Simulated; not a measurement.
# Sn3GeO4: the cell at several levels of theory, part 2 of 2

The system is Sn3GeO4 built on the litharge host prototype, a generated structure that needn't be the ground state.

Plane waves. Earlier steps stand in the parts before.

## (3) Relaxing with r2SCAN+rVV10

It starts from the cell of step 2.

Contents of input.yaml:

```yaml
crystal:
  lattice:
    - [3.8812389376, 0.0, 0.0]
    - [0.0, 7.3463858487, 0.0]
    - [0.0, 0.0, 4.6753360375]
  atoms:
    - { symbol: Sn, position: [0.5, 0.7434377329, 0.7522708478] }
    - { symbol: Sn, position: [0.0, 0.0, 0.2499801564] }
    - { symbol: O, position: [0.5, 0.0, 0.0055297658] }
    - { symbol: O, position: [0.0, 0.7378171692, -0.0044808009] }
    - { symbol: Sn, position: [0.5, 0.2565622671, 0.7522708478] }
    - { symbol: Ge, position: [0.0, 0.5, 0.220430044] }
    - { symbol: O, position: [0.5, 0.5, 0.0284799401] }
    - { symbol: O, position: [0.0, 0.2621828308, -0.0044808009] }
kpoints:
  mp_grid: { grid: [6, 4, 6] }
hamiltonian:
  xc: r2scan
  dispersion: rvv10
scf:
  occupations: { method: fermi_dirac, width: 0.02 }
relax:
  f_tol: 0.005
  cell: {}
```

Started as:

```console
$ dft run input.yaml --threads 4 --pin off --max-ram 6451MiB --backend cpu --events-out ev --progress --plain --runs-dir out
```

Log:

```text
Warning: RAYON_NUM_THREADS=4 ignored (pool sized by the plan → 4); use --threads N
Engine: dft, x86_64-unknown-linux-gnu
Pseudopotentials: kind: paw
Pseudopotential: Sn, paw, valence charge 14, recommended cutoff 500 eV (meta_gga), Sn.paw
Pseudopotential: O, paw, valence charge 6, recommended cutoff 500 eV (meta_gga), O.paw
Pseudopotential: Ge, paw, valence charge 14, recommended cutoff 500 eV (meta_gga), Ge.paw
Functional definition: r2SCAN+rVV10
  parameter k0 = 0.174
  parameter k1 = 0.065
  parameter a1 = 4.9479
  exchange = r2scan_x(k0 = k0, k1 = k1, a1 = a1)
  correlation = r2scan_c + rvv10(11.95, 0.0093)
Crystal: 8 atoms, lattice volume = 133.308 Å³
Basis set: ecut = 500 eV, 3389 PW (Γ), exchange–correlation on 128×240×160 points (64 copies of the dense FFT grid, shifted against one another)
Bands: 48, of which v1, the nominal top of the filled ones, is band 40 counted from 1 (39 counted from 0)
Symmetry: 4 space group operations
Space group: Pmm2 (ITA 25), of the structure as read, at distance tolerance 5.1e-5 Å
k-points: 48 of 144 (time reversal used)
Non-local potential: Sn, projectors of the file, l = 0: 2, l = 1: 2, l = 2: 2, l = 3: 2
Non-local potential: O, projectors of the file, l = 0: 2, l = 1: 2, l = 2: 1
Non-local potential: Ge, projectors of the file, l = 0: 2, l = 1: 2, l = 2: 3, l = 3: 1
PAW form: soft (Blöchl's): semilocal exchange-correlation on the pseudo side does not see the compensation charge
rVV10 density: all electrons in the spheres
PAW frozen core: Sn, regenerated for the run's functional (the file was generated under x = pbe(κ = 0.804, μ = 0.2195149727645171), c = pbe(β = 0.06672455060314922))
PAW frozen core: O, regenerated for the run's functional (the file was generated under x = pbe(κ = 0.804, μ = 0.2195149727645171), c = pbe(β = 0.06672455060314922))
PAW frozen core: Ge, regenerated for the run's functional (the file was generated under x = pbe(κ = 0.804, μ = 0.2195149727645171), c = pbe(β = 0.06672455060314922))
PAW one-centre angular grid: Sn, 590 points (default); XC on 249 of its mesh's 2787 points in the sphere
PAW one-centre angular grid: O, 302 points (default); XC on 160 Gauss nodes
PAW one-centre angular grid: Ge, 590 points (default); XC on 160 Gauss nodes
Initial density: superposition of atomic densities (neutral atoms: chi_scale 0, normalization atom), corrected by the library's trained network
Initial wavefunctions: pseudopotential atomic-orbital guess
Functional: x = r2scan, c = r2scan + rvv10(b = 11.95, C = 0.0093); τ floored in thin density (d = 2e-4 eV/Å³)
SCF iter   1: F=—  HF=-24684.834587 eV  |F-HF|=—  |Δ(HF+E_count)|=         —  Δρ=7.23e-3  dr2=5.18e-2  dr2_τ=1.92e-1  ethr=1.77e-3  ⟨swp⟩=6.3  Hψ=9755  notcnv=0
preconditioner: auto → Resta (q_TF=auto, 2.506 Å⁻¹)  ε∞=3.2  [insulator: Δε(μ)=0.299 eV  Ē_g=19.509 eV  σ=0.020 eV  W_gap=1.00  n_scr=36 (ndim 8)  ℏωp=28.8 eV  f_vac=0.015  D(μ)=0.00/eV (n_scr^D=0)  ε∞_Penn≈3.2]
SCF iter   2: F=—  HF=-24684.994439 eV  |F-HF|=—  |Δ(HF+E_count)|=   1.60e-1  Δρ=4.64e-3  dr2=2.14e-2  dr2_τ=5.94e-4  ethr=6.48e-5  ⟨swp⟩=2.9  Hψ=5028  notcnv=0  defer=137
SCF iter   3: F=—  HF=-24684.996907 eV  |F-HF|=—  |Δ(HF+E_count)|=   2.47e-3  Δρ=2.97e-3  dr2=9.18e-3  dr2_τ=1.14e-3  ethr=2.68e-5  ⟨swp⟩=2.0  Hψ=4335  notcnv=0  defer=89
automatic band count: iteration 3 solves 47 bands in place of 48: the levels show a gap, and the empty bands left out lie too high to hold charge; the band table lists the bands solved (type scf.n_extra_bands for more)
SCF iter   4: F=—  HF=-24684.994273 eV  |F-HF|=—  |Δ(HF+E_count)|=   2.63e-3  Δρ=4.34e-4  dr2=1.94e-4  dr2_τ=4.89e-5  ethr=1.15e-5  ⟨swp⟩=2.0  Hψ=4334  notcnv=0  defer=89
SCF iter   5: F=—  HF=-24684.994331 eV  |F-HF|=—  |Δ(HF+E_count)|=   5.80e-5  Δρ=2.46e-4  dr2=6.85e-5  dr2_τ=8.98e-6  ethr=2.42e-7  ⟨swp⟩=2.0  Hψ=4087  notcnv=0  defer=89
SCF iter   6: F=—  HF=-24684.994340 eV  |F-HF|=—  |Δ(HF+E_count)|=   8.61e-6  Δρ=1.04e-4  dr2=1.42e-5  dr2_τ=1.21e-6  ethr=8.57e-8  ⟨swp⟩=2.0  Hψ=4090  notcnv=0  defer=89
SCF iter   7: F=—  HF=-24684.994345 eV  |F-HF|=—  |Δ(HF+E_count)|=   5.02e-6  Δρ=3.51e-5  dr2=1.58e-6  dr2_τ=1.04e-7  ethr=1.77e-8  ⟨swp⟩=2.0  Hψ=2949  notcnv=0  defer=89
SCF iter   8: F=-24684.994345 eV  HF=-24684.994345 eV  |F-HF|=6.40e-10  |Δ(HF+E_count)|=   4.32e-7  Δρ=8.51e-6  dr2=9.90e-8  dr2_τ=7.82e-9  ethr=1.25e-10  ⟨swp⟩=4.0  Hψ=9649  notcnv=0
SCF 1 converged in 8 iterations: F = -24684.994345 eV  dr2 = 9.90e-8
relax step   1: F+E_penalty+E_count = -24684.99434531 eV  Δ(F+E_penalty+E_count) = +0.000e0 eV  max|allowed force component| = 5.153e-1 eV/Å  Δτ_max = 0.0000 Å  P = -3.302 GPa  Ω = 133.308 Å³  (8 SCF iters, dr2 threshold 1.00e-7 eV, accepted)
Crystal: 8 atoms, lattice volume = 131.710 Å³
Basis set: ecut = 500 eV, 3333 PW (Γ), exchange–correlation on 128×240×160 points (64 copies of the dense FFT grid, shifted against one another)
rVV10 density: all electrons in the spheres
Initial density: handed on by an earlier stage of this run
Initial wavefunctions: those handed on with the density
iter 1 solved again at ethr=1.73e-5 eV; its pass at ethr=3.10e-3 eV (dr2=1.39e-2 eV) is discarded
SCF iter   1: F=—  HF=-24684.982660 eV  |F-HF|=—  |Δ(HF+E_count)|=         —  Δρ=3.50e-3  dr2=1.35e-2  dr2_τ=5.49e-2  ethr=1.73e-5  ⟨swp⟩=3.0  Hψ=11810  notcnv=0
automatic band count: iteration 1 solves 47 bands in place of 48: the levels show a gap, and the empty bands left out lie too high to hold charge; the band table lists the bands solved (type scf.n_extra_bands for more)
preconditioner: auto → Resta (q_TF=auto, 2.511 Å⁻¹)  ε∞=3.2  [insulator: Δε(μ)=0.400 eV  Ē_g=19.420 eV  σ=0.020 eV  W_gap=1.00  n_scr=36 (ndim 8)  ℏωp=28.9 eV  f_vac=0.011  D(μ)=0.00/eV (n_scr^D=0)  ε∞_Penn≈3.2]
SCF iter   2: F=—  HF=-24685.037934 eV  |F-HF|=—  |Δ(HF+E_count)|=   5.53e-2  Δρ=2.22e-3  dr2=6.02e-3  dr2_τ=1.71e-4  ethr=1.69e-5  ⟨swp⟩=4.1  Hψ=5161  notcnv=0
SCF iter   3: F=—  HF=-24685.037654 eV  |F-HF|=—  |Δ(HF+E_count)|=   2.80e-4  Δρ=1.32e-3  dr2=2.19e-3  dr2_τ=2.85e-4  ethr=7.53e-6  ⟨swp⟩=2.0  Hψ=3552  notcnv=0
SCF iter   4: F=—  HF=-24685.037186 eV  |F-HF|=—  |Δ(HF+E_count)|=   4.68e-4  Δρ=3.03e-4  dr2=1.06e-4  dr2_τ=1.71e-5  ethr=2.74e-6  ⟨swp⟩=2.0  Hψ=3407  notcnv=0
SCF iter   5: F=—  HF=-24685.037206 eV  |F-HF|=—  |Δ(HF+E_count)|=   1.96e-5  Δρ=1.69e-4  dr2=3.21e-5  dr2_τ=1.89e-6  ethr=1.33e-7  ⟨swp⟩=2.0  Hψ=3341  notcnv=0
SCF iter   6: F=—  HF=-24685.037210 eV  |F-HF|=—  |Δ(HF+E_count)|=   4.50e-6  Δρ=9.68e-5  dr2=1.05e-5  dr2_τ=1.26e-6  ethr=4.01e-8  ⟨swp⟩=2.0  Hψ=3129  notcnv=0
SCF iter   7: F=-24685.037208 eV  HF=-24685.037209 eV  |F-HF|=3.49e-7  |Δ(HF+E_count)|=   1.36e-6  Δρ=2.39e-5  dr2=5.67e-7  dr2_τ=7.01e-8  ethr=1.00e-9  ⟨swp⟩=4.0  Hψ=9737  notcnv=0
SCF 2 converged in 7 iterations: F = -24685.037208 eV  dr2 = 5.67e-7
relax step   2: F+E_penalty+E_count = -24685.03720840 eV  Δ(F+E_penalty+E_count) = -4.286e-2 eV  max|allowed force component| = 2.684e-1 eV/Å  Δτ_max = 0.0323 Å  P = +0.076 GPa  Ω = 131.710 Å³  energy of the carried Pulay correction = +5.018e-4 eV  (7 SCF iters, dr2 threshold 8.00e-7 eV, accepted)
Crystal: 8 atoms, lattice volume = 129.186 Å³
Basis set: ecut = 500 eV, 3243 PW (Γ), exchange–correlation on 128×240×160 points (64 copies of the dense FFT grid, shifted against one another)
rVV10 density: all electrons in the spheres
iter 1 solved again at ethr=1.02e-5 eV; its pass at ethr=3.10e-3 eV (dr2=8.13e-3 eV) is discarded
SCF iter   1: F=—  HF=-24685.007984 eV  |F-HF|=—  |Δ(HF+E_count)|=         —  Δρ=3.05e-3  dr2=7.83e-3  dr2_τ=3.95e-2  ethr=1.02e-5  ⟨swp⟩=2.7  Hψ=11426  notcnv=0
automatic band count: iteration 1 solves 47 bands in place of 48: the levels show a gap, and the empty bands left out lie too high to hold charge; the band table lists the bands solved (type scf.n_extra_bands for more)
preconditioner: auto → Resta (q_TF=auto, 2.519 Å⁻¹)  ε∞=3.3  [insulator: Δε(μ)=0.138 eV  Ē_g=19.404 eV  σ=0.020 eV  W_gap=0.94  n_scr=36 (ndim 8)  ℏωp=29.2 eV  f_vac=0.011  D(μ)=0.06/eV (n_scr^D=0)  ε∞_Penn≈3.3]
SCF iter   2: F=—  HF=-24685.041687 eV  |F-HF|=—  |Δ(HF+E_count)|=   3.37e-2  Δρ=1.47e-3  dr2=1.58e-3  dr2_τ=8.27e-5  ethr=9.79e-6  ⟨swp⟩=3.2  Hψ=4612  notcnv=0
SCF iter   3: F=—  HF=-24685.041747 eV  |F-HF|=—  |Δ(HF+E_count)|=   6.02e-5  Δρ=5.75e-4  dr2=2.97e-4  dr2_τ=3.42e-5  ethr=1.98e-6  ⟨swp⟩=2.2  Hψ=3782  notcnv=0
SCF iter   4: F=—  HF=-24685.041794 eV  |F-HF|=—  |Δ(HF+E_count)|=   4.70e-5  Δρ=2.47e-4  dr2=6.73e-5  dr2_τ=1.20e-5  ethr=3.71e-7  ⟨swp⟩=2.0  Hψ=3199  notcnv=0
SCF iter   5: F=—  HF=-24685.041793 eV  |F-HF|=—  |Δ(HF+E_count)|=   1.55e-6  Δρ=5.81e-5  dr2=3.93e-6  dr2_τ=2.79e-7  ethr=8.41e-8  ⟨swp⟩=2.0  Hψ=3129  notcnv=0
SCF iter   6: F=—  HF=-24685.041795 eV  |F-HF|=—  |Δ(HF+E_count)|=   1.62e-6  Δρ=3.07e-5  dr2=1.21e-6  dr2_τ=1.33e-7  ethr=1.00e-9  ⟨swp⟩=5.2  Hψ=8610  notcnv=0
SCF iter   7: F=-24685.041795 eV  HF=-24685.041795 eV  |F-HF|=3.24e-8  |Δ(HF+E_count)|=   1.20e-7  Δρ=9.61e-6  dr2=7.26e-8  dr2_τ=7.87e-9  ethr=1.00e-9  ⟨swp⟩=5.0  Hψ=7675  notcnv=0
SCF 3 converged in 7 iterations: F = -24685.041795 eV  dr2 = 7.26e-8
relax step   3: F+E_penalty+E_count = -24685.04179471 eV  Δ(F+E_penalty+E_count) = -4.586e-3 eV  max|allowed force component| = 1.576e-1 eV/Å  Δτ_max = 0.0354 Å  P = +0.275 GPa  Ω = 129.186 Å³  energy of the carried Pulay correction = +1.307e-3 eV  (7 SCF iters, dr2 threshold 8.00e-7 eV, accepted)
[... 13 lines left out ...]
relax step   4: F+E_penalty+E_count = -24685.04438967 eV  Δ(F+E_penalty+E_count) = -2.595e-3 eV  max|allowed force component| = 5.327e-2 eV/Å  Δτ_max = 0.0122 Å  P = -0.074 GPa  Ω = 130.538 Å³  energy of the carried Pulay correction = +8.737e-4 eV  (6 SCF iters, dr2 threshold 8.00e-7 eV, accepted)
[... 11 lines left out ...]
relax step   5: F+E_penalty+E_count = -24685.04461558 eV  Δ(F+E_penalty+E_count) = -2.259e-4 eV  max|allowed force component| = 3.061e-2 eV/Å  Δτ_max = 0.0017 Å  P = -0.033 GPa  Ω = 130.542 Å³  energy of the carried Pulay correction = +8.727e-4 eV  (4 SCF iters, dr2 threshold 1.77e-7 eV, accepted)
[... 12 lines left out ...]
relax step   6: F+E_penalty+E_count = -24685.04486257 eV  Δ(F+E_penalty+E_count) = -2.470e-4 eV  max|allowed force component| = 3.905e-3 eV/Å  Δτ_max = 0.0043 Å  P = +0.001 GPa  Ω = 130.499 Å³  energy of the carried Pulay correction = +8.862e-4 eV  (6 SCF iters, dr2 threshold 5.86e-8 eV, accepted)
[... 13 lines left out ...]
relax step   7: F+E_penalty+E_count = -24685.04494471 eV  Δ(F+E_penalty+E_count) = -8.215e-5 eV  max|allowed force component| = 7.748e-3 eV/Å  Δτ_max = 0.0029 Å  P = +0.022 GPa  Ω = 130.365 Å³  energy of the carried Pulay correction = +9.290e-4 eV  (7 SCF iters, dr2 threshold 9.96e-9 eV, accepted)
[... 12 lines left out ...]
relax step   8: F+E_penalty+E_count = -24685.04496356 eV  Δ(F+E_penalty+E_count) = -1.885e-5 eV  max|allowed force component| = 5.896e-3 eV/Å  Δτ_max = 0.0009 Å  P = +0.009 GPa  Ω = 130.432 Å³  energy of the carried Pulay correction = +9.076e-4 eV  (5 SCF iters, dr2 threshold 1.07e-8 eV, accepted)
[... 14 lines left out ...]
relax step   9: F+E_penalty+E_count = -24685.04497428 eV  Δ(F+E_penalty+E_count) = -1.072e-5 eV  max|allowed force component| = 1.659e-3 eV/Å  Δτ_max = 0.0025 Å  P = +0.005 GPa  Ω = 130.503 Å³  energy of the carried Pulay correction = +8.851e-4 eV  (7 SCF iters, dr2 threshold 2.17e-9 eV, accepted)
rVV10 density: all electrons in the spheres
Initial wavefunctions: pseudopotential atomic-orbital guess (no wavefunctions were taken with the density)
iter 1 solved again at ethr=1.12e-7 eV; its pass at ethr=3.10e-3 eV (dr2=8.92e-5 eV) is discarded
SCF iter   1: F=—  HF=-24685.044037 eV  |F-HF|=—  |Δ(HF+E_count)|=         —  Δρ=6.00e-5  dr2=4.08e-7  dr2_τ=1.75e-6  ethr=1.12e-7  ⟨swp⟩=3.0  Hψ=15544  notcnv=0
preconditioner: auto → Resta (q_TF=auto, 2.515 Å⁻¹)  ε∞=3.2  [insulator: Δε(μ)=0.255 eV  Ē_g=19.686 eV  σ=0.020 eV  W_gap=1.00  n_scr=36 (ndim 8)  ℏωp=29.1 eV  f_vac=0.012  D(μ)=0.00/eV (n_scr^D=0)  ε∞_Penn≈3.2]
SCF iter   2: F=—  HF=-24685.044047 eV  |F-HF|=—  |Δ(HF+E_count)|=   1.00e-5  Δρ=3.11e-5  dr2=1.15e-7  dr2_τ=2.26e-7  ethr=5.10e-10  ⟨swp⟩=2.2  Hψ=4251  notcnv=0
SCF iter   3: F=—  HF=-24685.044048 eV  |F-HF|=—  |Δ(HF+E_count)|=   6.46e-7  Δρ=3.30e-6  dr2=3.13e-9  dr2_τ=2.14e-9  ethr=1.44e-10  ⟨swp⟩=2.0  Hψ=3252  notcnv=0
SCF iter   4: F=—  HF=-24685.044048 eV  |F-HF|=—  |Δ(HF+E_count)|=   3.70e-9  Δρ=6.64e-7  dr2=2.58e-10  dr2_τ=5.92e-11  ethr=3.91e-12  ⟨swp⟩=2.0  Hψ=4225  notcnv=0
SCF iter   5: F=-24685.044048 eV  HF=-24685.044048 eV  |F-HF|=1.46e-11  |Δ(HF+E_count)|=  1.38e-10  Δρ=2.70e-7  dr2=5.25e-11  dr2_τ=9.75e-12  ethr=1.00e-12  ⟨swp⟩=5.1  Hψ=7845  notcnv=0
SCF 10 converged in 5 iterations: F = -24685.044048 eV  dr2 = 5.25e-11
relax step  10: F+E_penalty+E_count = -24685.04404797 eV  Δ(F+E_penalty+E_count) = +9.263e-4 eV  max|allowed force component| = 1.834e-3 eV/Å  Δτ_max = 0.0000 Å  P = +0.009 GPa  Ω = 130.503 Å³  stress off target by 1.30e-2 GPa  SCF on the basis re-selected at this cell (its energy is not comparable with the rows above)  (5 SCF iters)
basis re-selected at this cell: Δ(F+E_penalty+E_count) = +9.263e-4 eV, ΔP = +0.004 GPa vs the last step (what re-selecting the basis moved, of the pressure what is left beyond the Pulay correction that the steps carried, after the strain that the cell walked since its last selection, with what the two solves' SCF thresholds leave and, on support functions, any second-order correction that the steps lacked; it is no measure of the basis error at this ecutwfc). This SCF's stress stands 1.30e-2 GPa from its target on what of the cell is left free (relax.cell.stress_tol is 5.00e-2 GPa) and its largest allowed force component is 1.83e-3 eV/Å (relax.f_tol is 5.00e-3 eV/Å): within both
SCF converged after 5 iterations
Free energy (F): -24685.044048 eV
Harris-Foulkes:  -24685.044048 eV  (|F-HF|=1.46e-11)
Internal energy: -24685.044038 eV  (E = F + TS)
E sigma→0 (E₀):  -24685.044043 eV
Entropy (-TS):   -0.000010 eV (-0.001 meV/atom)
Fermi energy:    10.121886 eV
--- Per-component energies (eV) ---
  E_band       = -458.203195
  E_kinetic    = 1376.645293
  E_local      = -6682.344685  (includes V_loc(G=0)·N_el)
  E_nonlocal   = 510.362196
  E_hartree    = 3324.796779
  E_xc         = -1479.385296
  E_vxc        = -801.720347  (∫ρ·V_xc dr)
  E_paw        = -15150.215126  (= ΣΔE_a)
  E_vpaw       = -1560.706982  (= ΣTr[D̂ρ^β])
  E_aug_tail   = 0.003044  (compensation charges beyond the density's cutoff)
  E_vtau       = 49.964670  (kinetic-family band-sum trace: ∫τ·v_τ [+ j·A + Jᵃ·Aᵃ] dr)
  E_ewald      = -6585.898673
  E_core_change = 0.992430  (= ΣΔE_core)
  E_smearing   = -0.000010  (= −TS)
  E_closure    = -0.000000  (closes the sum)
  Σ components = -24685.044048   (vs F -24685.044048, Δ=0.00e0)
--- Forces (eV/Å), atoms counted from 1 ---
  atom   1  Sn     0.00000000    -0.00079084    -0.00081041
  atom   2  Sn     0.00000000     0.00000000     0.00183643
  atom   3  O      0.00000000     0.00000000    -0.00022806
  atom   4  O      0.00000000    -0.00029384     0.00002958
  atom   5  Sn     0.00000000     0.00079084    -0.00081041
  atom   6  Ge     0.00000000     0.00000000     0.00050409
  atom   7  O      0.00000000     0.00000000    -0.00053313
  atom   8  O      0.00000000     0.00029384     0.00002958
  max |Σ_I F_I| component: 1.77e-5 eV/Å
--- Stress (GPa, compression-positive) ---
        0.013020       0.000000       0.000000
        0.000000       0.003447       0.000000
        0.000000       0.000000       0.009909
  P = ⅓ Tr σ = 0.0088 GPa (0.088 kbar)
--- Relaxed structure (9 steps of the walk, 9 accepted, 1 SCFs on fresh bases) ---
  F+E_penalty+E_count = -24685.04404797 eV   max|allowed force component| = 1.834e-3 eV/Å   (the final SCF, on the basis selected at the relaxed cell)
  cell:  # Å, volume = 130.5026 Å³
    - [3.8557067379636454, 0.0, 0.0]
    - [0.0, 7.21782167331373, 0.0]
    - [0.0, 0.0, 4.689310554325898]
  atoms:
    - { symbol: Sn, position: [0.49999999999999994, 0.7440145279290191, 0.7555525989395575] }
    - { symbol: Sn, position: [-3.876681629868765e-37, 6.456759285878593e-21, 0.24820880061160913] }
    - { symbol: O, position: [0.49999999999999994, 6.456759285878593e-21, 0.008367784856806192] }
    - { symbol: O, position: [-3.876681629868765e-37, 0.737578941762001, -0.00607676991579717] }
    - { symbol: Sn, position: [0.49999999999999994, 0.2559854720709808, 0.7555525989395575] }
    - { symbol: Ge, position: [-3.876681629868765e-37, 0.4999999999999999, 0.2164589325194149] }
    - { symbol: O, position: [0.49999999999999994, 0.4999999999999999, 0.028012824064648743] }
    - { symbol: O, position: [-3.876681629868765e-37, 0.26242105823799866, -0.00607676991579717] }
```

It took 95 s on 4 threads of Intel Xeon 6975P-C (Granite Rapids), shared host; peak memory 0.98 GiB.

The path of the relaxation:

```
step  energy change (meV/atom)  largest force (eV/Å)  pressure (GPa)  volume (Å³/atom)
   1                       0.0                0.5153           -3.30            16.664
   2                      -5.4                0.2684            0.08            16.464
   3                      -5.9                0.1576            0.27            16.148
   4                      -6.3                0.0533           -0.07            16.317
   5                      -6.3                0.0306           -0.03            16.318
   6                      -6.3                0.0039            0.00            16.312
   7                      -6.3                0.0077            0.02            16.296
   8                      -6.3                0.0059            0.01            16.304
   9                      -6.3                0.0017            0.01            16.313
  10                      -6.2                0.0018            0.01            16.313
```

Step 10 solves the same cell on a plane-wave basis chosen anew, so the energy can jump there without a move.

The table lists every geometry solved, with passes on a fresh basis, whose energies don't compare exactly with the rows above.

|  | before | after | change |
| --- | --- | --- | --- |
| a (Å) | 3.881 | 3.856 | -0.66 % |
| b (Å) | 7.346 | 7.218 | -1.75 % |
| c (Å) | 4.675 | 4.689 | +0.30 % |
| volume (Å³/atom) | 16.664 | 16.313 | -2.10 % |
| shortest distance (Å) | 2.039 | 2.007 | -1.56 % |
| space group | Pmm2 | Pmm2 | same |

## (4) The cells side by side

What follows sums up all 2 parts.

| level | a (Å) | b (Å) | c (Å) | volume (Å³/atom) | space group | SCF geometries |
| --- | --- | --- | --- | --- | --- | --- |
| PBE-D3(BJ) | 3.881 | 7.346 | 4.675 | 16.664 | Pmm2 | 12 |
| r2SCAN+rVV10 | 3.856 | 7.218 | 4.689 | 16.313 | Pmm2 | 10 |

The first relaxation changed the volume by -2.5 % from the start. r2SCAN+rVV10 gives the smallest cell and PBE-D3(BJ) the largest; they differ by 2.1 % in volume, a mean of 0.7 % in length.
